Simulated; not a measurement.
# Si: levels of theory

Aim: for Si, compare levels of theory.

Method: DFT PBE, scalar-relativistic, plane waves, PAW, and further levels as typed in the inputs.

### 1 The system as given

It takes space group Fd-3m (No. 227, cubic). Conventional cell: a = 5.431 Å, b = 5.431 Å, c = 5.431 Å, α = 90.00°, β = 90.00°, γ = 90.00°. Around Si (site symmetry -43m) lie 4 Si at 2.35 Å.

As a file:

```cif
data_structure
_symmetry_space_group_name_H-M 'Fd-3m:1'
_symmetry_Int_Tables_number 227
_cell_length_a 5.4310
_cell_length_b 5.4310
_cell_length_c 5.4310
_cell_angle_alpha 90.000
_cell_angle_beta 90.000
_cell_angle_gamma 90.000
_cell_volume 160.19
loop_
_atom_site_label
_atom_site_type_symbol
_atom_site_symmetry_multiplicity
_atom_site_Wyckoff_symbol
_atom_site_fract_x
_atom_site_fract_y
_atom_site_fract_z
_atom_site_occupancy
Si1 Si 8 b 0.00000 0.00000 0.50000 1
```

### 2 Relaxing cell and atoms: Si, no spin

input.yaml reads:

```yaml
crystal:
  lattice:
    - [0.0, 2.7155, 2.7155]
    - [2.7155, 0.0, 2.7155]
    - [2.7155, 2.7155, 0.0]
  atoms:
    - { symbol: Si, position: [0.0, 0.0, 0.0] }
    - { symbol: Si, position: [0.25, 0.25, 0.25] }
scf:
  occupations: { method: gaussian, width: 0.02 }
output:
  forces: true
  stress: true
kpoints:
  mp_grid: { grid: [14, 14, 14] }
hamiltonian:
  xc: pbe
relax:
  f_tol: 0.003
  cell: { stress_tol: 0.02 }
```

Run with:

```bash
dft run input.yaml --threads 2 --pin off --max-ram 4096MiB --backend cpu --events-out ev --progress --plain --runs-dir out
```

The program printed:

```text
Warning: RAYON_NUM_THREADS=2 ignored (pool sized by the plan → 2); use --threads N
Engine: dft, x86_64-unknown-linux-gnu
Pseudopotentials: kind: paw
Pseudopotential: Si, paw, valence charge 4, recommended cutoff 420 eV (normal), Si.paw
Functional definition: PBE
  parameter kappa = 0.804
  parameter beta = 0.06672455060314922
  exchange = pbe_x(kappa = kappa, mu = beta*pi^2/3)
  correlation = pbe_c(beta = beta)
Crystal: 2 atoms, lattice volume = 40.048 Å³
Basis set: ecut = 420 eV, 749 PW (Γ), exchange–correlation on 54×54×54 points (8 copies of the dense FFT grid, shifted against one another)
Bands: 8, of which v1, the nominal top of the filled ones, is band 4 counted from 1 (3 counted from 0)
Symmetry: 48 space group operations
Space group: Fd-3m (ITA 227), of the structure as read, at distance tolerance 3.4e-5 Å
k-points: 104 of 2744
Non-local potential: Si, projectors of the file, l = 0: 2, l = 1: 2, l = 2: 2
PAW form: soft (Blöchl's): semilocal exchange-correlation on the pseudo side does not see the compensation charge
PAW one-centre angular grid: Si, 110 points (default); XC on 64 Gauss nodes
Initial density: superposition of atomic densities (neutral atoms: chi_scale 0, normalization atom), corrected by the library's trained network
Initial wavefunctions: pseudopotential atomic-orbital guess
Functional: x = pbe(κ = 0.804, μ = 0.2195149727645171), c = pbe(β = 0.06672455060314922)
SCF iter   1: F=—  HF=-1271.614533 eV  |F-HF|=—  |Δ(HF+E_count)|=         —  Δρ=1.17e-3  dr2=3.02e-4  ethr=1.77e-3  ⟨swp⟩=6.3  Hψ=7586  notcnv=0
preconditioner: auto → none  [insulator: Δε(μ)=0.572 eV  Ē_g=9.473 eV  σ=0.020 eV  W_gap=1.00  n_scr=8 (ndim 8)  ℏωp=16.6 eV  f_vac=0.000  D(μ)=0.00/eV (n_scr^D=0)  ε∞_Penn≈4.1]
SCF iter   2: F=—  HF=-1271.614904 eV  |F-HF|=—  |Δ(HF+E_count)|=   3.71e-4  Δρ=4.89e-4  dr2=4.92e-5  ethr=3.77e-6  ⟨swp⟩=2.2  Hψ=2193  notcnv=0
SCF iter   3: F=—  HF=-1271.614952 eV  |F-HF|=—  |Δ(HF+E_count)|=   4.88e-5  Δρ=9.43e-5  dr2=2.26e-6  ethr=6.15e-7  ⟨swp⟩=2.1  Hψ=1250  notcnv=0
SCF iter   4: F=—  HF=-1271.614954 eV  |F-HF|=—  |Δ(HF+E_count)|=   1.32e-6  Δρ=2.04e-5  dr2=1.27e-7  ethr=2.82e-8  ⟨swp⟩=2.0  Hψ=1248  notcnv=0
iter 5 did not close the SCF: its close was put off for the readings that it lacked (scf_convergence_deferred on its scf_iter line)
SCF iter   5: F=-1271.614954 eV  HF=-1271.614954 eV  |F-HF|=7.47e-10  |Δ(HF+E_count)|=   2.63e-8  Δρ=2.42e-6  dr2=1.07e-9  ethr=1.59e-9  ⟨swp⟩=2.0  Hψ=1249  notcnv=0
SCF iter   6: F=-1271.614954 eV  HF=-1271.614954 eV  |F-HF|=4.55e-12  |Δ(HF+E_count)|=  8.26e-10  Δρ=3.09e-7  dr2=2.45e-11  ethr=1.34e-11  ⟨swp⟩=1.0  Hψ=2548  notcnv=0
SCF 1 converged in 6 iterations: F = -1271.614954 eV  dr2 = 2.45e-11
relax step   1: F+E_penalty+E_count = -1271.61495384 eV  Δ(F+E_penalty+E_count) = +0.000e0 eV  max|allowed force component| = 1.272e-17 eV/Å  Δτ_max = 0.0000 Å  P = +2.008 GPa  Ω = 40.048 Å³  (6 SCF iters, dr2 threshold 1.00e-7 eV, accepted)
Crystal: 2 atoms, lattice volume = 40.701 Å³
Basis set: ecut = 420 eV, 821 PW (Γ), exchange–correlation on 54×54×54 points (8 copies of the dense FFT grid, shifted against one another)
Initial density: handed on by an earlier stage of this run
Initial wavefunctions: those handed on with the density
iter 1 solved again at ethr=5.98e-6 eV; its pass at ethr=3.10e-3 eV (dr2=4.79e-4 eV) is discarded
SCF iter   1: F=—  HF=-1271.620030 eV  |F-HF|=—  |Δ(HF+E_count)|=         —  Δρ=9.27e-4  dr2=4.93e-4  ethr=5.98e-6  ⟨swp⟩=2.8  Hψ=7833  notcnv=0
preconditioner: auto → none  [insulator: Δε(μ)=0.594 eV  Ē_g=9.393 eV  σ=0.020 eV  W_gap=1.00  n_scr=8 (ndim 8)  ℏωp=16.5 eV  f_vac=0.000  D(μ)=0.00/eV (n_scr^D=0)  ε∞_Penn≈4.1]
SCF iter   2: F=—  HF=-1271.619902 eV  |F-HF|=—  |Δ(HF+E_count)|=   1.28e-4  Δρ=3.70e-4  dr2=6.97e-5  ethr=5.98e-6  ⟨swp⟩=1.2  Hψ=898  notcnv=0
SCF iter   3: F=—  HF=-1271.619893 eV  |F-HF|=—  |Δ(HF+E_count)|=   9.04e-6  Δρ=4.09e-5  dr2=4.97e-7  ethr=8.71e-7  ⟨swp⟩=2.0  Hψ=1248  notcnv=0
SCF iter   4: F=-1271.619893 eV  HF=-1271.619893 eV  |F-HF|=1.19e-8  |Δ(HF+E_count)|=   5.09e-7  Δρ=4.05e-6  dr2=5.30e-9  ethr=2.50e-9  ⟨swp⟩=4.1  Hψ=2505  notcnv=0
SCF 2 converged in 4 iterations: F = -1271.619893 eV  dr2 = 5.30e-9
relax step   2: F+E_penalty+E_count = -1271.61989329 eV  Δ(F+E_penalty+E_count) = -4.939e-3 eV  max|allowed force component| = 7.980e-17 eV/Å  Δτ_max = 0.0000 Å  P = +0.482 GPa  Ω = 40.701 Å³  energy of the carried Pulay correction = -9.255e-5 eV  (4 SCF iters, dr2 threshold 2.00e-7 eV, accepted)
Crystal: 2 atoms, lattice volume = 40.912 Å³
iter 1 solved again at ethr=6.01e-7 eV; its pass at ethr=3.10e-3 eV (dr2=4.81e-5 eV) is discarded
SCF iter   1: F=—  HF=-1271.620199 eV  |F-HF|=—  |Δ(HF+E_count)|=         —  Δρ=2.93e-4  dr2=4.97e-5  ethr=6.01e-7  ⟨swp⟩=2.2  Hψ=7596  notcnv=0
preconditioner: auto → none  [insulator: Δε(μ)=0.608 eV  Ē_g=9.370 eV  σ=0.020 eV  W_gap=1.00  n_scr=8 (ndim 8)  ℏωp=16.4 eV  f_vac=0.000  D(μ)=0.00/eV (n_scr^D=0)  ε∞_Penn≈4.1]
SCF iter   2: F=—  HF=-1271.620191 eV  |F-HF|=—  |Δ(HF+E_count)|=   8.42e-6  Δρ=1.17e-4  dr2=7.06e-6  ethr=6.01e-7  ⟨swp⟩=1.4  Hψ=927  notcnv=0
SCF iter   3: F=-1271.620190 eV  HF=-1271.620190 eV  |F-HF|=4.85e-8  |Δ(HF+E_count)|=   1.10e-6  Δρ=1.33e-5  dr2=5.31e-8  ethr=2.50e-9  ⟨swp⟩=3.0  Hψ=3328  notcnv=0
SCF 3 converged in 3 iterations: F = -1271.620190 eV  dr2 = 5.31e-8
relax step   3: F+E_penalty+E_count = -1271.62018986 eV  Δ(F+E_penalty+E_count) = -2.966e-4 eV  max|allowed force component| = 7.401e-17 eV/Å  Δτ_max = 0.0000 Å  P = +0.016 GPa  Ω = 40.912 Å³  energy of the carried Pulay correction = -1.221e-4 eV  (3 SCF iters, dr2 threshold 2.00e-7 eV, accepted)
Initial wavefunctions: pseudopotential atomic-orbital guess (no wavefunctions were taken with the density)
iter 1 solved again at ethr=9.49e-8 eV; its pass at ethr=3.10e-3 eV (dr2=7.59e-6 eV) is discarded
SCF iter   1: F=—  HF=-1271.620326 eV  |F-HF|=—  |Δ(HF+E_count)|=         —  Δρ=1.95e-5  dr2=6.17e-8  ethr=9.49e-8  ⟨swp⟩=3.0  Hψ=10132  notcnv=0
preconditioner: auto → none  [insulator: Δε(μ)=0.611 eV  Ē_g=9.371 eV  σ=0.020 eV  W_gap=1.00  n_scr=8 (ndim 8)  ℏωp=16.4 eV  f_vac=0.000  D(μ)=0.00/eV (n_scr^D=0)  ε∞_Penn≈4.1]
SCF iter   2: F=—  HF=-1271.620330 eV  |F-HF|=—  |Δ(HF+E_count)|=   4.20e-6  Δρ=1.01e-5  dr2=1.71e-8  ethr=7.71e-10  ⟨swp⟩=2.5  Hψ=1260  notcnv=0
SCF iter   3: F=—  HF=-1271.620330 eV  |F-HF|=—  |Δ(HF+E_count)|=   7.45e-8  Δρ=4.31e-7  dr2=9.38e-11  ethr=2.13e-10  ⟨swp⟩=2.1  Hψ=1237  notcnv=0
SCF iter   4: F=-1271.620330 eV  HF=-1271.620330 eV  |F-HF|=5.23e-12  |Δ(HF+E_count)|=  7.96e-11  Δρ=8.71e-8  dr2=1.40e-12  ethr=1.00e-12  ⟨swp⟩=4.0  Hψ=3645  notcnv=0
SCF 4 converged in 4 iterations: F = -1271.620330 eV  dr2 = 1.40e-12
relax step   4: F+E_penalty+E_count = -1271.62032978 eV  Δ(F+E_penalty+E_count) = -1.399e-4 eV  max|allowed force component| = 8.905e-17 eV/Å  Δτ_max = 0.0000 Å  P = +0.023 GPa  Ω = 40.912 Å³  stress off target by 2.27e-2 GPa  SCF on the basis re-selected at this cell (its energy is not comparable with the rows above)  (4 SCF iters)
basis re-selected at this cell: Δ(F+E_penalty+E_count) = -1.399e-4 eV, ΔP = +0.006 GPa vs the last step (what re-selecting the basis moved, of the pressure what is left beyond the Pulay correction that the steps carried, after the strain that the cell walked since its last selection, with what the two solves' SCF thresholds leave and, on support functions, any second-order correction that the steps lacked; it is no measure of the basis error at this ecutwfc). This SCF's stress stands 2.27e-2 GPa from its target on what of the cell is left free (relax.cell.stress_tol is 2.00e-2 GPa) and its largest allowed force component is 8.90e-17 eV/Å (relax.f_tol is 3.00e-3 eV/Å): not within both, so this SCF does not close the relaxation
Crystal: 2 atoms, lattice volume = 40.922 Å³
iter 1 solved again at ethr=1.47e-9 eV; its pass at ethr=3.10e-3 eV (dr2=1.17e-7 eV) is discarded
SCF iter   1: F=—  HF=-1271.620325 eV  |F-HF|=—  |Δ(HF+E_count)|=         —  Δρ=1.47e-5  dr2=1.22e-7  ethr=1.47e-9  ⟨swp⟩=2.2  Hψ=7624  notcnv=0
preconditioner: auto → none  [insulator: Δε(μ)=0.611 eV  Ē_g=9.370 eV  σ=0.020 eV  W_gap=1.00  n_scr=8 (ndim 8)  ℏωp=16.4 eV  f_vac=0.000  D(μ)=0.00/eV (n_scr^D=0)  ε∞_Penn≈4.1]
SCF iter   2: F=—  HF=-1271.620329 eV  |F-HF|=—  |Δ(HF+E_count)|=   4.09e-6  Δρ=5.47e-6  dr2=1.55e-8  ethr=1.47e-9  ⟨swp⟩=2.0  Hψ=1229  notcnv=0
SCF iter   3: F=-1271.620329 eV  HF=-1271.620329 eV  |F-HF|=1.22e-10  |Δ(HF+E_count)|=   2.50e-9  Δρ=7.28e-7  dr2=1.77e-10  ethr=1.62e-11  ⟨swp⟩=3.0  Hψ=3248  notcnv=0
SCF 5 converged in 3 iterations: F = -1271.620329 eV  dr2 = 1.77e-10
relax step   5: F+E_penalty+E_count = -1271.62032912 eV  Δ(F+E_penalty+E_count) = +6.569e-7 eV  max|allowed force component| = 4.279e-17 eV/Å  Δτ_max = 0.0000 Å  P = +0.000 GPa  Ω = 40.922 Å³  energy of the carried Pulay correction = -1.400e-6 eV  (3 SCF iters, dr2 threshold 1.29e-9 eV, accepted)
iter 1 solved again at ethr=9.36e-8 eV; its pass at ethr=3.10e-3 eV (dr2=7.49e-6 eV) is discarded
SCF iter   1: F=—  HF=-1271.620327 eV  |F-HF|=—  |Δ(HF+E_count)|=         —  Δρ=1.19e-6  dr2=3.88e-10  ethr=9.36e-8  ⟨swp⟩=3.0  Hψ=10133  notcnv=0
eigensolver tolerance schedule: the retry pair's looser diagonalisation over-reported the residual by 19288.30 of it (diagonalisation noise at 1.40 of the residual, at the tolerance the schedule requests for it); recorded, not acted on — ethr = c·dr2/N_el stays at c = 1.0e-1
SCF iter   2: F=—  HF=-1271.620332 eV  |F-HF|=—  |Δ(HF+E_count)|=   4.82e-6  Δρ=5.59e-7  dr2=6.50e-11  ethr=4.85e-12  ⟨swp⟩=3.4  Hψ=1641  notcnv=0
SCF iter   3: F=—  HF=-1271.620332 eV  |F-HF|=—  |Δ(HF+E_count)|=  5.96e-11  Δρ=2.70e-7  dr2=1.48e-11  ethr=1.00e-12  ⟨swp⟩=1.9  Hψ=1054  notcnv=0
SCF iter   4: F=-1271.620332 eV  HF=-1271.620332 eV  |F-HF|=4.55e-13  |Δ(HF+E_count)|=  2.59e-11  Δρ=2.50e-8  dr2=2.58e-13  ethr=1.00e-12  ⟨swp⟩=4.0  Hψ=3415  notcnv=0
SCF 6 converged in 4 iterations: F = -1271.620332 eV  dr2 = 2.58e-13
relax step   6: F+E_penalty+E_count = -1271.62033218 eV  Δ(F+E_penalty+E_count) = -3.057e-6 eV  max|allowed force component| = 8.327e-17 eV/Å  Δτ_max = 0.0000 Å  P = +0.000 GPa  Ω = 40.922 Å³  stress off target by 3.14e-4 GPa  SCF on the basis re-selected at this cell (its energy is not comparable with the rows above)  (4 SCF iters)
basis re-selected at this cell: Δ(F+E_penalty+E_count) = -3.057e-6 eV, ΔP = +0.000 GPa vs the last step (what re-selecting the basis moved, of the pressure what is left beyond the Pulay correction that the steps carried, after the strain that the cell walked since its last selection, with what the two solves' SCF thresholds leave and, on support functions, any second-order correction that the steps lacked; it is no measure of the basis error at this ecutwfc). This SCF's stress stands 3.14e-4 GPa from its target on what of the cell is left free (relax.cell.stress_tol is 2.00e-2 GPa) and its largest allowed force component is 8.33e-17 eV/Å (relax.f_tol is 3.00e-3 eV/Å): within both
SCF converged after 4 iterations
Free energy (F): -1271.620332 eV
Harris-Foulkes:  -1271.620332 eV  (|F-HF|=4.55e-13)
Internal energy: -1271.620332 eV  (E = F + TS)
E sigma→0 (E₀):  -1271.620332 eV
Fermi energy:    6.307956 eV
--- Per-component energies (eV) ---
  E_band       = 8.011147
  E_kinetic    = 80.132786
  E_local      = -56.149148  (includes V_loc(G=0)·N_el)
  E_nonlocal   = 51.750333
  E_hartree    = 15.175264
  E_xc         = -110.121099
  E_vxc        = -93.151586  (∫ρ·V_xc dr)
  E_paw        = -1025.528191  (= ΣΔE_a)
  E_vpaw       = -4.921783  (= ΣTr[D̂ρ^β])
  E_aug_tail   = 0.000013  (compensation charges beyond the density's cutoff)
  E_ewald      = -226.880290
  E_smearing   = -0.000000  (= −TS)
  E_closure    = -0.000000  (closes the sum)
  Σ components = -1271.620332   (vs F -1271.620332, Δ=0.00e0)
--- Forces (eV/Å), atoms counted from 1 ---
  atom   1  Si    -0.00000000    -0.00000000    -0.00000000
  atom   2  Si     0.00000000    -0.00000000    -0.00000000
  max |Σ_I F_I| component: 3.12e-17 eV/Å
--- Stress (GPa, compression-positive) ---
        0.000314      -0.000000      -0.000000
       -0.000000       0.000314       0.000000
       -0.000000      -0.000000       0.000314
  P = ⅓ Tr σ = 0.0003 GPa (0.003 kbar)
--- Relaxed structure (4 steps of the walk, 4 accepted, 2 SCFs on fresh bases) ---
  F+E_penalty+E_count = -1271.62033218 eV   max|allowed force component| = 8.327e-17 eV/Å   (the final SCF, on the basis selected at the relaxed cell)
  cell:  # Å, volume = 40.9220 Å³
    - [-3.522972069619216e-35, 2.7351157584951236, 2.7351157584951236]
    - [2.7351157584951236, 3.445347261305573e-34, 2.7351157584951236]
    - [2.7351157584951236, 2.7351157584951236, 1.552496166272875e-34]
  atoms:
    - { symbol: Si, position: [-3.8786335420245615e-36, 1.2928778473415207e-36, -2.4934072770157897e-35] }
    - { symbol: Si, position: [0.25, 0.25, 0.25] }
```

Run time: 4.6 s. Hardware: 2 threads of Intel Xeon Platinum 8488C (Sapphire Rapids), shared host; peak memory 0.41 GiB.

The steps of the relaxation:

```
step  energy from step 1 (eV/cell)  largest force component (eV/Å)  pressure (GPa)  volume (Å³)
   1                        0.0000                          0.0000            2.01        40.05
   2                       -0.0049                          0.0000            0.48        40.70
   3                       -0.0052                          0.0000            0.02        40.91
   4                       -0.0054                          0.0000            0.02        40.91
   5                       -0.0054                          0.0000            0.00        40.92
   6                       -0.0054                          0.0000            0.00        40.92
```

Step 1 is the start. Steps 4, 6 each repeat the geometry before them on a plane-wave basis chosen anew, so the energy can jump there without any move.

Lengths and angles in the start's conventional setting:

|  | before | after | change |
| --- | --- | --- | --- |
| a (Å) | 5.431 | 5.470 | +0.7 % |
| b (Å) | 5.431 | 5.470 | +0.7 % |
| c (Å) | 5.431 | 5.470 | +0.7 % |
| volume (Å³/atom) | 20.02 | 20.46 | +2.2 % |
| shortest distance (Å) | 2.352 | 2.369 | +0.7 % |
| space group (0.01 Å) | Fd-3m | Fd-3m | same |

Forces and stress were held to the start's 48 operations: a distortion of lower symmetry was not tested.

[end of part 1 of 3]
